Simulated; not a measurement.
**KTaO3: from a guess to a relaxed structure**

Where does this trial cell of KTaO3 go when cell and atoms are let free?

Program: an electronic-structure code. Level of theory: DFT PBE, scalar-relativistic, plane waves, PAW. These are calculated values, not measurements.

## Step 1: Starting point

It takes space group P-62m (No. 189, hexagonal). Conventional cell: a = 4.536 Å, b = 4.536 Å, c = 5.552 Å, α = 90.00°, β = 90.00°, γ = 120.00°. K (site symmetry -62m) has 3 O at 2.08 Å in its first shell of neighbours. Around Ta (site symmetry -62m) lie 2 K at 2.78 Å. O (site symmetry m2m) is surrounded by 1 K at 2.08 Å.

Coordinates:

```cif
data_structure
_symmetry_space_group_name_H-M 'P 1'
_symmetry_Int_Tables_number 1
_cell_length_a 4.5362
_cell_length_b 4.5362
_cell_length_c 5.5517
_cell_angle_alpha 90.000
_cell_angle_beta 90.000
_cell_angle_gamma 120.000
_cell_volume 98.94
loop_
_atom_site_label
_atom_site_type_symbol
_atom_site_fract_x
_atom_site_fract_y
_atom_site_fract_z
_atom_site_occupancy
K1 K 0.00000 0.00000 0.00000 1
Ta1 Ta 0.00000 0.00000 0.50000 1
O1 O 0.45886 0.00000 0.00000 1
O2 O 0.00000 0.45886 0.00000 1
O3 O 0.54114 0.54114 0.00000 1
```

Recipe of the guess: random cell by space group and Wyckoff sites (P-62m, No. 189). The dimensions are guesses.

## Step 2: Probe: one point on a coarse mesh

Contents of input.yaml:

```yaml
crystal:
  lattice:
    - [4.53624776, 0.0, 0.0]
    - [-2.26812388, 3.92850579, 0.0]
    - [0.0, 0.0, 5.55173009]
  atoms:
    - { symbol: K, position: [0.0, 0.0, 0.0] }
    - { symbol: Ta, position: [0.0, 0.0, 0.5] }
    - { symbol: O, position: [0.45885759, 0.0, 0.0] }
    - { symbol: O, position: [0.0, 0.45885759, 0.0] }
    - { symbol: O, position: [0.54114241, 0.54114241, 0.0] }
basis:
  ecutwfc: 420
kpoints:
  mp_grid: { grid: [6, 6, 4] }
hamiltonian:
  xc: pbe
scf:
  occupations: { method: gaussian, width: 0.1 }
  lower_state_search: "off"
output:
  forces: true
  stress: true
  eigenvalues: true
```

Launch:

```console
$ dft run input.yaml --threads 1 --pin off --max-ram 2560MiB --backend cpu --events-out ev --progress --plain --runs-dir out
```

The log of the run (excerpt; [...] marks lines left out):

```text
Warning: RAYON_NUM_THREADS=1 ignored (pool sized by the plan → 1); use --threads N
[...]
Pseudopotentials: kind: paw
Pseudopotential: K, paw, valence charge 9, recommended cutoff 420 eV (normal), K.paw
Pseudopotential: Ta, paw, valence charge 13, recommended cutoff 420 eV (normal), Ta.paw
Pseudopotential: O, paw, valence charge 6, recommended cutoff 420 eV (normal), O.paw
Functional definition: PBE
[...]
Crystal: 5 atoms, lattice volume = 98.936 Å³
Basis set: ecut = 420 eV, 1897 PW (Γ), exchange–correlation on 64×64×80 points (8 copies of the dense FFT grid, shifted against one another)
Bands: 25, of which v1, the nominal top of the filled ones, is band 20 counted from 1 (19 counted from 0)
Symmetry: 12 space group operations
[...]
SCF converged after 12 iterations
Free energy (F): -13151.885881 eV
[...]
E sigma→0 (E₀):  -13151.845367 eV
Entropy (-TS):   -0.081027 eV (-16.205 meV/atom)
Fermi energy:    4.601683 eV
[...]
--- Forces (eV/Å), atoms counted from 1 ---
  atom   1  K     -0.00000000     0.00000000     0.00000000
  atom   2  Ta    -0.00000000     0.00000000     0.00000000
  atom   3  O      2.64761895     0.00000000     0.00000000
  atom   4  O     -1.32380947     2.29290527     0.00000000
  atom   5  O     -1.32380947    -2.29290527     0.00000000
[...]
--- Stress (GPa, compression-positive) ---
        7.032852       0.000000       0.000000
        0.000000       7.032852       0.000000
        0.000000       0.000000      -1.972548
  P = ⅓ Tr σ = 4.0311 GPa (40.311 kbar)
--- Band table (eV; the first three rows and the last of 21) ---
[... band rows left out ...]
[...]
```

Run time: 12 s. Hardware: 1 thread of Intel Xeon at 2.50GHz (Skylake/Cascade Lake), shared host; peak memory 0.36 GiB.

From the probe: pressure 4.0 GPa, largest force 2.65 eV/Å, gap on this mesh none (metal). A guess like this is first relaxed loosely on the coarse mesh.

## Step 3: Spin check on a coarse mesh

input.yaml: that of step 2 with these lines changed.

```diff
@@ -7,3 +7,3 @@
     - { symbol: K, position: [0.0, 0.0, 0.0] }
-    - { symbol: Ta, position: [0.0, 0.0, 0.5] }
+    - { symbol: Ta, position: [0.0, 0.0, 0.5], spin: 1.0 }
     - { symbol: O, position: [0.45885759, 0.0, 0.0] }
@@ -24 +24,4 @@
   eigenvalues: true
+  populations: true
+magnetization:
+  spin_polarized: true
```

Launch:

```console
$ dft run input.yaml --threads 1 --pin off --max-ram 2560MiB --backend cpu --events-out ev --progress --plain --runs-dir out
```

The log of the run (excerpt; [...] marks lines left out):

```text
[...]
SCF converged after 23 iterations
Magnetization: 2.3068 μB (21.1534 up, 18.8466 down)
Absolute magnetization: 4.7887 μB (∫|ρ↑−ρ↓|, with the PAW one-centre terms)
Spin contamination: 1.1556 ħ² per cell (⟨S²⟩ above its minimum at these occupations)
[...]
        0.000000       9.264808       0.000000
        0.000000       0.000000       0.442912
  P = ⅓ Tr σ = 6.3242 GPa (63.242 kbar)
--- Band table (eV; the first three rows and the last of 42) ---
[... band rows left out ...]
[...]
--- Löwdin populations: 5 sites ---
  site symbol       q [e]    m [muB]
     0      K      8.1879     0.0400
     1     Ta     12.2090     3.4376
     2      O      6.4457    -0.4148
     3      O      6.4457    -0.4148
     4      O      6.4457    -0.4148
  spilling = 0.006652 (of n_electrons = 40.000000)
```

It took 42 s on 1 thread of Intel Xeon at 2.50GHz (Skylake/Cascade Lake), shared host; peak memory 0.4 GiB.

Per atom:

| atom | moment in the atom's sphere (μB) | Löwdin electrons |
| --- | --- | --- |
| K1 | 0.00 | 8.19 |
| Ta2 | 2.11 | 12.21 |
| O3 | -0.38 | 6.45 |
| O4 | -0.38 | 6.45 |
| O5 | -0.38 | 6.45 |

The Löwdin counts miss 0.27 of the 40 electrons, which the atomic orbitals do not span, so they are no charges.

The same cell is solved with trial moments on Ta. The largest site moment that stays is 2.11 μB and the cell's total 2.31 μB. The workflow keeps spin only above 0.25 μB on a site, so spin is kept from here on.

(Continued in part 2 of 3.)
